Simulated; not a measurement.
# CHAlOSe: the cost of one run

Computed with the Python package of the program. Level of theory: BHLYP/def2-SVP.

## Step 1: The structure

Bond lengths: Se1–C2 1.717 Å, C2–O3 1.463 Å, C2–Al4 1.835 Å, O3–Al4 1.750 Å, Al4–H5 1.570 Å. Angles: Se1–C2–O3 141.9°, Se1–C2–Al4 155.2°, O3–C2–Al4 62.9°, C2–O3–Al4 69.0°, C2–Al4–O3 48.1°, C2–Al4–H5 152.0°, O3–Al4–H5 159.8°.

No structure file is read: the coordinates are typed or built in the script.

## Step 2: Script

run_deck.py

```python
"""Run CHAlOSe from an input written out key by key."""

import dft as az


def main() -> None:
    deck = {
        "crystal": {
            "periodic": [False, False, False],
            "atoms": [
                {"symbol": "Se", "position_ang": [-2.028, -1.3043, 0.6076]},
                {"symbol": "C", "position_ang": [-0.491, -0.6326, 0.2398]},
                {"symbol": "O", "position_ang": [0.9315, -0.9717, 0.1928]},
                {"symbol": "Al", "position_ang": [0.6668, 0.6918, -0.2832]},
                {"symbol": "H", "position_ang": [0.9706, 2.1431, -0.7985]},
            ],
        },
        "basis": {"gaussian": {"orbitals": "def2-SVP"}},
        "hamiltonian": {"xc": {"name": "BHLYP"}},
    }
    session = az.Session.from_dict(deck)
    data = session.plan(threads=1).execute().report

    print(f"E = {data['free_energy_ev']:.6f} eV = {data['free_energy_ev'] / 27.211386246:.7f} Ha")
    print("converged:", data["converged"], " doubts:", data["published_state_doubts"] or "none")
    symbols = ["Se", "C", "O", "Al", "H"]
    field = data["mean_field"]
    print("<S^2> =", round(abs(field["state"]["spin_squared"]), 4), " all-electron relativity setting:", field["relativity"])
    print("passes:", field["passes"])
    if "symmetry" in field:
        print("occupied orbitals by irrep:", field["symmetry"]["occupied"])


if __name__ == "__main__":
    main()
```

## Step 3: Running it

On the command line:

```bash
$ python run_deck.py
```

**Question.** How long does this script take on 1 thread of Intel Xeon 6975P-C (Granite Rapids), shared host, and how much memory does it need?

About 1.6 s, with a peak of 0.21 GiB.
